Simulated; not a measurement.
This script for an atomisation energy of BClH, SMILES [BH]Cl with the Python package of the program (0.2.0) holds a mistake.

The script, `tae_bclh.py`:
```python
"""Energy to split BClH into its atoms."""

from collections import Counter

import dft as az
from ase import Atoms

BASIS_SET = "def2-SVPDX"
LEVEL = "ccsd_t"


def total_energy(molecule, charge=0, unpaired=0):
    calc = molecule.calculation().basis(gaussian=BASIS_SET).correlation(LEVEL)
    if charge:
        calc = calc.charge(charge)
    if unpaired:
        calc = calc.spin("collinear", total=unpaired)
    report = calc.run().report
    if report["published_state_doubts"]:
        print("  doubts:", report["published_state_doubts"])
    return report["free_energy_ev"]

atoms = Atoms(["B", "Cl", "H"], positions=[
    [0.0735, -0.5876, -0.032],
    [0.9564, 0.8952, 0.6234],
    [-1.0408, -0.3724, -0.6047],
])
bclh = az.Crystal.molecule_from_ase(atoms)

# unpaired electrons of the ground-state atoms
unpaired = {"B": 1, "Cl": 1, "H": 1}
counts = Counter(site.symbol for site in bclh.cartesian_sites)
atom_energy = {s: total_energy(az.Crystal.molecule().atom(s, (0, 0, 0)), 0, unpaired[s]) for s in counts}
whole = total_energy(bclh, 0, 1)
for s, e in atom_energy.items():
    print(f"{s:2s} x{counts[s]}  {e:14.5f} eV")
print(f"BClH: {whole:.5f} eV")
split = sum(counts[s] * e for s, e in atom_energy.items()) - whole
print(f"atomisation energy (no zero-point term): {split:.3f} eV, {split / sum(counts.values()):.3f} eV an atom")
```

```console
$ python tae_bclh.py
Traceback (most recent call last):
  File "tae_bclh.py", line 33, in <module>
    atom_energy = {s: total_energy(az.Crystal.molecule().atom(s, (0, 0, 0)), 0, unpaired[s]) for s in counts}
                      ~~~~~~~~~~~~^^^^^^^^^^^^^^^^^^^^^^^^^^^^^^^^^^^^^^^^^^^^^^^^^^^^^^^^^^
  File "tae_bclh.py", line 18, in total_energy
    report = calc.run().report
             ~~~~~~~~^^
  ...
dft.GaussianBasisError: pseudopotentials/gaussian/def2-svpdx.bse can't be read: No such file or directory (os error 2)
```
(Library frames cut from the traceback.)

Find the fault and give the corrected script.

The fault: the library has no basis set of that name. Mended:

```diff
--- before
+++ after
@@ -7,3 +7,3 @@
 
-BASIS_SET = "def2-SVPDX"
+BASIS_SET = "def2-SVPD"
 LEVEL = "ccsd_t"
```

With that change:

```console
$ python tae_bclh.py
B  x1      -668.35365 eV
Cl x1    -12502.68976 eV
H  x1       -13.58606 eV
BClH: -13192.23177 eV
atomisation energy (no zero-point term): 7.602 eV, 2.534 eV an atom
```

Caveats:
- Total energies depend on the basis set; only differences at equal settings carry meaning.
- The geometry is a force-field or estimated start, not a minimum of this method, and the basis set is short of its limit. All parts are taken at fixed geometry, without zero-point energy.
- The run takes the species as open-shell (spin multiplicity 2), which needn't be its ground state.
- In double-zeta sets correlated atomisation energies come out some 10 to 15 % low.
- Timing: 3.1 s on 1 thread of Arm Neoverse V1 (shared host), peak memory 0.23 GiB.
